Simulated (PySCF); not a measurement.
# Si₂H₆O₂: core binding energies at several levels of theory

How much do the core binding energies of Si₂H₆O₂ (`O[SiH2]O[SiH3]`) depend on the level of theory, and what does each level cost?

Programs: PySCF 2.14.0, with density-fitted response routines of our own. Each step states its level of theory. These are calculated values for one molecule in the gas phase, unless marked as measured. Atoms count from 0, in the outputs and in this text.

### Step 1. The molecule as given

10 atoms, charge 0, multiplicity 1; geometry from: GFN2-xTB. The atoms were then displaced at random by about 0.01 Å, so the start is not that level's minimum.

Bonds of the start (Å): O0–Si1 1.64, Si1–O2 1.64, O2–Si3 1.57, O0–H4 0.97, Si1–H5 1.45, Si1–H6 1.46, Si3–H7 1.47, Si3–H8 1.46, Si3–H9 1.49.

### Step 2. Geometry optimisation at PBE0-D3(BJ)/def2-SVP

Job settings and geometry (Å):

```
{"job": {"xc": "PBE0", "basis": "def2-SVP", "d3": "d3bj", "grid": 1, "shake": 0.01, "kind": "geom"}, "charge": 0, "multiplicity": 1}
O      2.434070    -0.503020    -0.045400
Si     0.894480    -1.045460     0.074030
O     -0.102500     0.234450     0.279770
Si    -1.482580     0.954660     0.496010
H      2.594100     0.446830     0.035320
H      0.538040    -1.684860    -1.179600
H      0.809230    -1.889090     1.258160
H     -2.342950     0.649170    -0.659470
H     -1.181240     2.377070     0.604080
H     -2.110210     0.439330     1.744810
```

Run with:

```
> OMP_NUM_THREADS=1 python probes_run.py task.json out
```

The driver reads the jobs from task.json and runs them one after another.

The log of the run:

```text
step   0  E = -732.43442106  max force = 0.049431
step   1  E = -732.44244600  max force = 0.010410
step   2  E = -732.44282648  max force = 0.004563
step   3  E = -732.44289560  max force = 0.000856
step   4  E = -732.44292672  max force = 0.001425
step   5  E = -732.44301311  max force = 0.005207
step   6  E = -732.44320219  max force = 0.016240
step   7  E = -732.44341891  max force = 0.014159
step   8  E = -732.44329244  max force = 0.004196
step   9  E = -732.44380037  max force = 0.012443
step  10  E = -732.44409799  max force = 0.002483
step  11  E = -732.44413654  max force = 0.000924
step  12  E = -732.44414566  max force = 0.001186
step  13  E = -732.44417069  max force = 0.001828
step  14  E = -732.44418665  max force = 0.001513
step  15  E = -732.44419494  max force = 0.000581
step  16  E = -732.44419781  max force = 0.000328
optimisation converged
```

Wall time 43 s (1 thread of Arm Neoverse V2, shared host); peak memory 0.39 GiB.

Step by step: (the energy doesn't fall at every step)

```csv
step,energy from step 0 (eV),largest force component (eV/Å)
0,0.0000,2.5418
1,-0.2184,0.5353
2,-0.2287,0.2346
3,-0.2306,0.0440
4,-0.2315,0.0733
5,-0.2338,0.2678
6,-0.2389,0.8351
7,-0.2448,0.7281
8,-0.2414,0.2158
9,-0.2552,0.6398
10,-0.2633,0.1277
11,-0.2644,0.0475
12,-0.2646,0.0610
13,-0.2653,0.0940
14,-0.2657,0.0778
15,-0.2660,0.0299
16,-0.2660,0.0169
```

Close pairs (by a distance rule), those that changed most:

| bond | before (Å) | after (Å) | change (Å) |
| --- | --- | --- | --- |
| O2–Si3 | 1.572 | 1.652 | +0.081 |
| Si1–H6 | 1.456 | 1.494 | +0.037 |
| Si1–H5 | 1.452 | 1.484 | +0.033 |
| Si3–H8 | 1.458 | 1.491 | +0.033 |
| Si3–H7 | 1.473 | 1.494 | +0.021 |
| O0–Si1 | 1.637 | 1.653 | +0.016 |
| Si1–O2 | 1.635 | 1.650 | +0.015 |
| O0–H4 | 0.967 | 0.961 | -0.005 |

The final coordinates are the input of the step that follows.

```csv
at the end point,value
point group (found at 0.08 Å tolerance),C1
"rotational constants (GHz, main isotopes)","16.850, 1.860, 1.751"
dipole moment (D),1.33
```

### Step 3. Core holes by ΔSCF: SCAN, X2C

Job settings and geometry (Å):

```
{"job": {"kind": "xps"}, "charge": 0, "multiplicity": 1}
O      2.521671    -0.282025    -0.134704
Si     1.007836    -0.917925     0.054022
O     -0.110642     0.286033     0.202924
Si    -1.635715     0.890596     0.399919
H      2.881221     0.227486     0.596922
H      0.752423    -1.708497    -1.176077
H      0.925501    -1.764257     1.282116
H     -2.501142     0.502741    -0.754111
H     -1.554562     2.376748     0.479851
H     -2.243694     0.362016     1.658743
```

With the program's defaults for keys left out, this is: delta-SCF UKS SCAN, pcX-2 on the ionised atom, pcseg-1 elsewhere, spin-free X2C.

The log of the run:

```text
ground state, core basis on atom 0 (O), 125 functions
  cycle   1  E = -734.09272743  |g| = 1.05e+00
  cycle   2  E = -733.46359307  |g| = 2.07e+00
  cycle   3  E = -734.28490600  |g| = 1.13e-01
  cycle   4  E = -734.28785097  |g| = 3.48e-02
  cycle   5  E = -734.28798886  |g| = 2.81e-02
  cycle   6  E = -734.28812988  |g| = 4.58e-03
  cycle   7  E = -734.28813339  |g| = 6.76e-04
  cycle   8  E = -734.28813501  |g| = 9.95e-05
  E(ground) = -734.35468948 Eh
hole in O 1s of atom 0
  cycle   1  E = -713.67867565  |g| = 2.22e+00
  cycle   2  E = -711.46682718  |g| = 2.51e+00
  cycle   3  E = -714.26562660  |g| = 6.59e-01
  cycle   4  E = -714.45140512  |g| = 2.97e-01
  cycle   5  E = -714.46771803  |g| = 2.20e-01
  cycle   6  E = -714.48645002  |g| = 2.13e-02
  cycle   7  E = -714.48668547  |g| = 5.34e-03
  cycle   8  E = -714.48670101  |g| = 1.34e-03
  cycle   9  E = -714.48670185  |g| = 4.06e-04
  E(ion) = -714.55440132 Eh   <S^2> = 0.7614   hole on atom = 1.000   binding energy = 538.793 eV
ground state, core basis on atom 1 (Si), 136 functions
  cycle   1  E = -734.36292250  |g| = 2.98e-01
  cycle   2  E = -734.36142526  |g| = 1.25e-01
  cycle   3  E = -734.36011175  |g| = 1.45e-01
  cycle   4  E = -734.36398951  |g| = 1.77e-02
  cycle   5  E = -734.36403625  |g| = 4.13e-03
  cycle   6  E = -734.36403982  |g| = 8.98e-04
  cycle   7  E = -734.36403977  |g| = 1.28e-04
  E(ground) = -734.39268458 Eh
hole in Si 1s of atom 1
  cycle   1  E = -665.39926810  |g| = 4.35e+00
  cycle   2  E = -665.47450384  |g| = 2.17e+00
  cycle   3  E = -666.06508479  |g| = 8.79e-01
  cycle   4  E = -666.37653692  |g| = 4.07e-01
  cycle   5  E = -666.43108477  |g| = 1.28e-01
  cycle   6  E = -666.43828086  |g| = 2.39e-02
  cycle   7  E = -666.43821914  |g| = 2.65e-02
  cycle   8  E = -666.43849565  |g| = 4.03e-03
  cycle   9  E = -666.43850289  |g| = 6.61e-04
  cycle  10  E = -666.43850372  |g| = 1.74e-04
  E(ion) = -666.47541828 Eh   <S^2> = 0.7521   hole on atom = 1.000   binding energy = 1848.123 eV
hole in Si 2p of atom 1
  cycle   1  E = -730.06576154  |g| = 1.23e+00
  cycle   2  E = -729.97933484  |g| = 1.09e+00
  cycle   3  E = -730.31626347  |g| = 3.80e-01
  cycle   4  E = -730.37040246  |g| = 1.35e-01
  cycle   5  E = -730.37670783  |g| = 3.37e-02
  cycle   6  E = -730.37725025  |g| = 5.06e-03
  cycle   7  E = -730.37724799  |g| = 5.26e-03
  cycle   8  E = -730.37725826  |g| = 1.32e-03
  cycle   9  E = -730.37725987  |g| = 1.72e-04
  E(ion) = -730.41702529 Eh   <S^2> = 0.7519   hole on atom = 1.003   binding energy = 108.183 eV
  2p3/2 = 108.009 eV   2p1/2 = 108.636 eV
ground state, core basis on atom 2 (O), 125 functions
  cycle   1  E = -734.29090915  |g| = 1.14e-01
  cycle   2  E = -734.28837028  |g| = 1.39e-01
  cycle   3  E = -734.29139149  |g| = 5.05e-02
  cycle   4  E = -734.29182206  |g| = 4.20e-03
  cycle   5  E = -734.29182801  |g| = 5.11e-04
  cycle   6  E = -734.29182638  |g| = 9.88e-05
  E(ground) = -734.35839834 Eh
hole in O 1s of atom 2
  cycle   1  E = -713.68825166  |g| = 2.23e+00
  cycle   2  E = -713.22721524  |g| = 2.20e+00
  cycle   3  E = -714.45677807  |g| = 4.38e-01
  cycle   4  E = -714.47407164  |g| = 3.41e-01
  cycle   5  E = -714.51785301  |g| = 6.37e-02
  cycle   6  E = -714.51939222  |g| = 7.93e-03
  cycle   7  E = -714.51942656  |g| = 1.82e-03
  cycle   8  E = -714.51942791  |g| = 5.63e-04
  cycle   9  E = -714.51942736  |g| = 1.41e-04
  E(ion) = -714.58608446 Eh   <S^2> = 0.7616   hole on atom = 1.000   binding energy = 538.032 eV
ground state, core basis on atom 3 (Si), 136 functions
  cycle   1  E = -734.35340228  |g| = 3.08e-01
  cycle   2  E = -734.34846746  |g| = 2.00e-01
  cycle   3  E = -734.34922830  |g| = 1.83e-01
  cycle   4  E = -734.35554863  |g| = 1.77e-02
  cycle   5  E = -734.35559768  |g| = 4.87e-03
  cycle   6  E = -734.35560074  |g| = 9.60e-04
  cycle   7  E = -734.35560269  |g| = 1.94e-04
  E(ground) = -734.38326948 Eh
hole in Si 1s of atom 3
  cycle   1  E = -665.40350252  |g| = 4.35e+00
  cycle   2  E = -663.90703736  |g| = 2.52e+00
  cycle   3  E = -661.90194841  |g| = 2.37e+00
  cycle   4  E = -666.35616477  |g| = 4.31e-01
  cycle   5  E = -666.38286214  |g| = 4.11e-01
  cycle   6  E = -666.44144252  |g| = 1.09e-01
  cycle   7  E = -666.44793894  |g| = 2.81e-02
  cycle   8  E = -666.44819592  |g| = 1.79e-02
  cycle   9  E = -666.44831421  |g| = 3.48e-03
  cycle  10  E = -666.44832029  |g| = 5.74e-04
  cycle  11  E = -666.44832076  |g| = 8.28e-05
  E(ion) = -666.48433078 Eh   <S^2> = 0.7522   hole on atom = 1.000   binding energy = 1847.624 eV
hole in Si 2p of atom 3
  cycle   1  E = -730.06439542  |g| = 1.23e+00
  cycle   2  E = -728.73478847  |g| = 1.67e+00
  cycle   3  E = -730.09357800  |g| = 8.02e-01
  cycle   4  E = -730.36262514  |g| = 1.43e-01
  cycle   5  E = -730.37042952  |g| = 1.27e-01
  cycle   6  E = -730.37593460  |g| = 5.49e-02
  cycle   7  E = -730.37708159  |g| = 1.23e-02
  cycle   8  E = -730.37714527  |g| = 1.99e-03
  cycle   9  E = -730.37714809  |g| = 4.14e-04
  E(ion) = -730.41634843 Eh   <S^2> = 0.7513   hole on atom = 1.003   binding energy = 107.945 eV
  2p3/2 = 107.694 eV   2p1/2 = 108.319 eV
```

It took 22 s on 1 thread of Arm Neoverse V2, shared host; peak memory 0.45 GiB.

Binding energies by hole, beside the orbital energy of the ground state; the difference holds orbital relaxation and, for a density functional, its self-interaction error:

| hole | stands for | environment | ΔSCF (eV; 2p as the shell's mean) | −ε (eV) | ⟨S²⟩ |
| --- | --- | --- | --- | --- | --- |
| O1s on O0 | O0 | oxygen bonded to Si, H | 538.79 | 516.8 | 0.761 |
| Si1s on Si1 | Si1 | silicon bonded to 2 O, 2 H | 1848.12 | 1794.4 | 0.752 |
| Si2p on Si1 | Si1 | silicon bonded to 2 O, 2 H | 108.22 | 97.1 | 0.752 |
| O1s on O2 | O2 | oxygen bonded to 2 Si | 538.03 | 516.6 | 0.762 |
| Si1s on Si3 | Si3 | silicon bonded to O, 3 H | 1847.62 | 1794.1 | 0.752 |
| Si2p on Si3 | Si3 | silicon bonded to O, 3 H | 107.90 | 96.8 | 0.751 |

With the spin-orbit splitting: Si1 2p3/2 108.01, 2p1/2 108.64 eV; Si3 2p3/2 107.69, 2p1/2 108.32 eV. The table gives each 2p level as the mean over the whole 2p shell (two parts 2p3/2, one part 2p1/2), which differs a little from the single hole in the log.

### Step 4. Core-electron binding energies: B3LYP, X2C

The job, as its differences from that of step 3:

```diff
@@ -1,2 +1,2 @@
-{"job": {"kind": "xps"}, "charge": 0, "multiplicity": 1}
+{"job": {"kind": "xps", "xc": "B3LYP"}, "charge": 0, "multiplicity": 1}
 O      2.521671    -0.282025    -0.134704
```

With the program's defaults for keys left out, this is: delta-SCF UKS B3LYP, pcX-2 on the ionised atom, pcseg-1 elsewhere, spin-free X2C.

The log of the run:

```text
ground state, core basis on atom 0 (O), 125 functions
  cycle   1  E = -734.21231339  |g| = 1.04e+00
  cycle   2  E = -733.76421087  |g| = 1.84e+00
  cycle   3  E = -734.40061536  |g| = 7.80e-02
  cycle   4  E = -734.40188287  |g| = 3.83e-02
  cycle   5  E = -734.40211840  |g| = 1.85e-02
  cycle   6  E = -734.40217812  |g| = 1.05e-03
  cycle   7  E = -734.40217700  |g| = 2.52e-04
  E(ground) = -734.40150737 Eh
hole in O 1s of atom 0
  cycle   1  E = -713.80769483  |g| = 2.23e+00
  cycle   2  E = -713.33302209  |g| = 2.18e+00
  cycle   3  E = -714.56310275  |g| = 3.62e-01
  cycle   4  E = -714.58562049  |g| = 2.47e-01
  cycle   5  E = -714.60770618  |g| = 5.78e-02
  cycle   6  E = -714.60893348  |g| = 6.35e-03
  cycle   7  E = -714.60896016  |g| = 2.11e-03
  cycle   8  E = -714.60896211  |g| = 6.07e-04
  cycle   9  E = -714.60896361  |g| = 1.50e-04
  E(ion) = -714.60842725 Eh   <S^2> = 0.7566   hole on atom = 1.000   binding energy = 538.597 eV
ground state, core basis on atom 1 (Si), 136 functions
  cycle   1  E = -734.45156713  |g| = 1.74e-01
  cycle   2  E = -734.45147165  |g| = 7.21e-02
  cycle   3  E = -734.45160934  |g| = 5.87e-02
  cycle   4  E = -734.45219570  |g| = 1.38e-02
  cycle   5  E = -734.45222691  |g| = 1.67e-03
  cycle   6  E = -734.45222603  |g| = 5.30e-04
  cycle   7  E = -734.45222578  |g| = 4.09e-05
  E(ground) = -734.45210619 Eh
hole in Si 1s of atom 1
  cycle   1  E = -665.52659372  |g| = 4.39e+00
  cycle   2  E = -665.87693166  |g| = 2.00e+00
  cycle   3  E = -666.36306300  |g| = 7.21e-01
  cycle   4  E = -666.53514229  |g| = 3.57e-01
  cycle   5  E = -666.57994897  |g| = 7.85e-02
  cycle   6  E = -666.58280906  |g| = 6.59e-03
  cycle   7  E = -666.58282615  |g| = 1.40e-03
  cycle   8  E = -666.58282824  |g| = 5.56e-04
  cycle   9  E = -666.58282866  |g| = 3.17e-04
  E(ion) = -666.58270929 Eh   <S^2> = 0.7516   hole on atom = 1.000   binding energy = 1846.820 eV
hole in Si 2p of atom 1
  cycle   1  E = -730.16249313  |g| = 1.23e+00
  cycle   2  E = -730.18458988  |g| = 9.85e-01
  cycle   3  E = -730.44271374  |g| = 2.89e-01
  cycle   4  E = -730.47227618  |g| = 1.02e-01
  cycle   5  E = -730.47587211  |g| = 2.26e-02
  cycle   6  E = -730.47611865  |g| = 3.35e-03
  cycle   7  E = -730.47612193  |g| = 1.98e-03
  cycle   8  E = -730.47612241  |g| = 4.30e-04
  E(ion) = -730.47601762 Eh   <S^2> = 0.7521   hole on atom = 1.002   binding energy = 108.195 eV
  2p3/2 = 108.021 eV   2p1/2 = 108.643 eV
ground state, core basis on atom 2 (O), 125 functions
  cycle   1  E = -734.40491784  |g| = 7.37e-02
  cycle   2  E = -734.40444613  |g| = 6.64e-02
  cycle   3  E = -734.40501901  |g| = 3.61e-02
  cycle   4  E = -734.40523615  |g| = 2.61e-03
  cycle   5  E = -734.40523704  |g| = 5.03e-04
  cycle   6  E = -734.40523748  |g| = 2.02e-04
  E(ground) = -734.40473898 Eh
hole in O 1s of atom 2
  cycle   1  E = -713.81720043  |g| = 2.24e+00
  cycle   2  E = -713.48259781  |g| = 2.16e+00
  cycle   3  E = -714.60941168  |g| = 3.30e-01
  cycle   4  E = -714.62490252  |g| = 2.18e-01
  cycle   5  E = -714.64231513  |g| = 3.40e-02
  cycle   6  E = -714.64272197  |g| = 2.86e-03
  cycle   7  E = -714.64272495  |g| = 4.84e-04
  E(ion) = -714.64248153 Eh   <S^2> = 0.7566   hole on atom = 1.000   binding energy = 537.758 eV
ground state, core basis on atom 3 (Si), 136 functions
  cycle   1  E = -734.44281089  |g| = 1.79e-01
  cycle   2  E = -734.44151636  |g| = 1.18e-01
  cycle   3  E = -734.44246168  |g| = 8.62e-02
  cycle   4  E = -734.44380541  |g| = 1.10e-02
  cycle   5  E = -734.44382307  |g| = 2.06e-03
  cycle   6  E = -734.44382415  |g| = 3.85e-04
  E(ground) = -734.44309169 Eh
hole in Si 1s of atom 3
  cycle   1  E = -665.52978247  |g| = 4.38e+00
  cycle   2  E = -665.58843998  |g| = 2.13e+00
  cycle   3  E = -666.24923506  |g| = 8.51e-01
  cycle   4  E = -666.54563010  |g| = 3.58e-01
  cycle   5  E = -666.58505018  |g| = 1.34e-01
  cycle   6  E = -666.59258357  |g| = 2.31e-02
  cycle   7  E = -666.59272384  |g| = 1.38e-02
  cycle   8  E = -666.59279626  |g| = 1.78e-03
  cycle   9  E = -666.59279811  |g| = 2.31e-04
  E(ion) = -666.59210355 Eh   <S^2> = 0.7517   hole on atom = 1.000   binding energy = 1846.319 eV
hole in Si 2p of atom 3
  cycle   1  E = -730.16107140  |g| = 1.22e+00
  cycle   2  E = -730.17987099  |g| = 9.60e-01
  cycle   3  E = -730.45226216  |g| = 2.39e-01
  cycle   4  E = -730.47216184  |g| = 1.14e-01
  cycle   5  E = -730.47662942  |g| = 2.67e-02
  cycle   6  E = -730.47696688  |g| = 4.83e-03
  cycle   7  E = -730.47697258  |g| = 2.38e-03
  cycle   8  E = -730.47697534  |g| = 4.10e-04
  E(ion) = -730.47628930 Eh   <S^2> = 0.7516   hole on atom = 1.002   binding energy = 107.942 eV
  2p3/2 = 107.696 eV   2p1/2 = 108.316 eV
```

Run time: 26 s. Hardware: 1 thread of Arm Neoverse V2, shared host; peak memory 0.48 GiB.

The holes in one table. −ε is the ground-state orbital energy:

```csv
hole,stands for,environment,ΔSCF (eV; 2p as the shell's mean),−ε (eV),⟨S²⟩
O1s on O0,O0,"oxygen bonded to Si, H",538.60,521.0,0.757
Si1s on Si1,Si1,"silicon bonded to 2 O, 2 H",1846.82,1803.9,0.752
Si2p on Si1,Si1,"silicon bonded to 2 O, 2 H",108.23,99.7,0.752
O1s on O2,O2,oxygen bonded to 2 Si,537.76,520.8,0.757
Si1s on Si3,Si3,"silicon bonded to O, 3 H",1846.32,1803.6,0.752
Si2p on Si3,Si3,"silicon bonded to O, 3 H",107.90,99.4,0.752
```

With the spin-orbit splitting: Si1 2p3/2 108.02, 2p1/2 108.64 eV; Si3 2p3/2 107.70, 2p1/2 108.32 eV. The table gives each 2p level as the mean over the whole 2p shell (two parts 2p3/2, one part 2p1/2), which differs a little from the single hole in the log.

### Step 5. X-ray photoelectron lines: PBE0, X2C

The job, as its differences from that of step 4:

```diff
@@ -1,2 +1,2 @@
-{"job": {"kind": "xps", "xc": "B3LYP"}, "charge": 0, "multiplicity": 1}
+{"job": {"kind": "xps", "xc": "PBE0"}, "charge": 0, "multiplicity": 1}
 O      2.521671    -0.282025    -0.134704
```

With the program's defaults for keys left out, this is: delta-SCF UKS PBE0, pcX-2 on the ionised atom, pcseg-1 elsewhere, spin-free X2C.

The log of the run:

```text
ground state, core basis on atom 0 (O), 125 functions
  cycle   1  E = -733.77793924  |g| = 9.40e-01
  cycle   2  E = -733.50073278  |g| = 1.53e+00
  cycle   3  E = -733.93428073  |g| = 6.00e-02
  cycle   4  E = -733.93494409  |g| = 3.15e-02
  cycle   5  E = -733.93510519  |g| = 1.30e-02
  cycle   6  E = -733.93513487  |g| = 5.71e-04
  cycle   7  E = -733.93513543  |g| = 1.66e-04
  E(ground) = -733.93467962 Eh
hole in O 1s of atom 0
  cycle   1  E = -713.35666388  |g| = 2.23e+00
  cycle   2  E = -713.23697882  |g| = 1.97e+00
  cycle   3  E = -714.14100280  |g| = 2.71e-01
  cycle   4  E = -714.15388764  |g| = 1.40e-01
  cycle   5  E = -714.16115063  |g| = 2.50e-02
  cycle   6  E = -714.16137509  |g| = 2.69e-03
  cycle   7  E = -714.16137784  |g| = 8.19e-04
  cycle   8  E = -714.16138028  |g| = 3.07e-04
  E(ion) = -714.16102547 Eh   <S^2> = 0.7577   hole on atom = 1.000   binding energy = 538.069 eV
ground state, core basis on atom 1 (Si), 136 functions
  cycle   1  E = -733.98382236  |g| = 2.16e-01
  cycle   2  E = -733.98354447  |g| = 7.64e-02
  cycle   3  E = -733.98344156  |g| = 7.65e-02
  cycle   4  E = -733.98448625  |g| = 9.69e-03
  cycle   5  E = -733.98450009  |g| = 1.62e-03
  cycle   6  E = -733.98450045  |g| = 3.32e-04
  E(ground) = -733.98448489 Eh
hole in Si 1s of atom 1
  cycle   1  E = -665.09072523  |g| = 4.38e+00
  cycle   2  E = -665.55959898  |g| = 1.87e+00
  cycle   3  E = -665.98143890  |g| = 6.31e-01
  cycle   4  E = -666.11324347  |g| = 3.01e-01
  cycle   5  E = -666.14585617  |g| = 6.15e-02
  cycle   6  E = -666.14758787  |g| = 5.11e-03
  cycle   7  E = -666.14759892  |g| = 1.05e-03
  cycle   8  E = -666.14759858  |g| = 3.18e-04
  E(ion) = -666.14758680 Eh   <S^2> = 0.7516   hole on atom = 1.000   binding energy = 1845.936 eV
hole in Si 2p of atom 1
  cycle   1  E = -729.70846255  |g| = 1.22e+00
  cycle   2  E = -729.77777948  |g| = 9.06e-01
  cycle   3  E = -729.99536728  |g| = 2.57e-01
  cycle   4  E = -730.01895353  |g| = 8.69e-02
  cycle   5  E = -730.02160133  |g| = 1.94e-02
  cycle   6  E = -730.02177874  |g| = 2.50e-03
  cycle   7  E = -730.02178151  |g| = 1.73e-03
  cycle   8  E = -730.02178388  |g| = 4.45e-04
  E(ion) = -730.02178071 Eh   <S^2> = 0.7526   hole on atom = 1.003   binding energy = 107.831 eV
  2p3/2 = 107.658 eV   2p1/2 = 108.277 eV
ground state, core basis on atom 2 (O), 125 functions
  cycle   1  E = -733.93780765  |g| = 9.46e-02
  cycle   2  E = -733.93747521  |g| = 5.84e-02
  cycle   3  E = -733.93767774  |g| = 4.91e-02
  cycle   4  E = -733.93808900  |g| = 1.88e-03
  cycle   5  E = -733.93808986  |g| = 3.33e-04
  E(ground) = -733.93779444 Eh
hole in O 1s of atom 2
  cycle   1  E = -713.36370407  |g| = 2.24e+00
  cycle   2  E = -713.14801549  |g| = 2.05e+00
  cycle   3  E = -714.16529628  |g| = 3.03e-01
  cycle   4  E = -714.18152577  |g| = 1.78e-01
  cycle   5  E = -714.19307994  |g| = 2.96e-02
  cycle   6  E = -714.19338854  |g| = 2.32e-03
  cycle   7  E = -714.19339160  |g| = 5.28e-04
  cycle   8  E = -714.19339242  |g| = 1.44e-04
  E(ion) = -714.19327776 Eh   <S^2> = 0.7578   hole on atom = 1.000   binding energy = 537.276 eV
ground state, core basis on atom 3 (Si), 136 functions
  cycle   1  E = -733.97466884  |g| = 2.21e-01
  cycle   2  E = -733.97334674  |g| = 1.17e-01
  cycle   3  E = -733.97378865  |g| = 1.03e-01
  cycle   4  E = -733.97573600  |g| = 8.24e-03
  cycle   5  E = -733.97574581  |g| = 1.80e-03
  cycle   6  E = -733.97574596  |g| = 2.69e-04
  E(ground) = -733.97519825 Eh
hole in Si 1s of atom 3
  cycle   1  E = -665.09367146  |g| = 4.38e+00
  cycle   2  E = -665.53159092  |g| = 1.87e+00
  cycle   3  E = -666.01309298  |g| = 5.65e-01
  cycle   4  E = -666.12727371  |g| = 2.78e-01
  cycle   5  E = -666.15447926  |g| = 7.76e-02
  cycle   6  E = -666.15708706  |g| = 7.91e-03
  cycle   7  E = -666.15710068  |g| = 5.81e-03
  cycle   8  E = -666.15711217  |g| = 1.07e-03
  cycle   9  E = -666.15711302  |g| = 1.60e-04
  E(ion) = -666.15658481 Eh   <S^2> = 0.7518   hole on atom = 1.000   binding energy = 1845.438 eV
hole in Si 2p of atom 3
  cycle   1  E = -729.70664624  |g| = 1.22e+00
  cycle   2  E = -729.79605685  |g| = 8.61e-01
  cycle   3  E = -730.00674801  |g| = 1.89e-01
  cycle   4  E = -730.01861459  |g| = 9.58e-02
  cycle   5  E = -730.02183341  |g| = 2.16e-02
  cycle   6  E = -730.02204422  |g| = 4.97e-03
  cycle   7  E = -730.02205215  |g| = 1.79e-03
  cycle   8  E = -730.02205360  |g| = 3.47e-04
  E(ion) = -730.02153116 Eh   <S^2> = 0.7520   hole on atom = 1.002   binding energy = 107.585 eV
  2p3/2 = 107.338 eV   2p1/2 = 107.956 eV
```

It took 25 s on 1 thread of Arm Neoverse V2, shared host; peak memory 0.49 GiB.

Binding energies by hole, beside the orbital energy of the ground state; the difference holds orbital relaxation and, for a density functional, its self-interaction error:

| hole | stands for | environment | ΔSCF (eV; 2p as the shell's mean) | −ε (eV) | ⟨S²⟩ |
| --- | --- | --- | --- | --- | --- |
| O1s on O0 | O0 | oxygen bonded to Si, H | 538.07 | 523.1 | 0.758 |
| Si1s on Si1 | Si1 | silicon bonded to 2 O, 2 H | 1845.94 | 1807.7 | 0.752 |
| Si2p on Si1 | Si1 | silicon bonded to 2 O, 2 H | 107.86 | 100.4 | 0.753 |
| O1s on O2 | O2 | oxygen bonded to 2 Si | 537.28 | 523.0 | 0.758 |
| Si1s on Si3 | Si3 | silicon bonded to O, 3 H | 1845.44 | 1807.3 | 0.752 |
| Si2p on Si3 | Si3 | silicon bonded to O, 3 H | 107.54 | 100.1 | 0.752 |

With the spin-orbit splitting: Si1 2p3/2 107.66, 2p1/2 108.28 eV; Si3 2p3/2 107.34, 2p1/2 107.96 eV. The table gives each 2p level as the mean over the whole 2p shell (two parts 2p3/2, one part 2p1/2), which differs a little from the single hole in the log.

(Continued in part 2 of 3.)
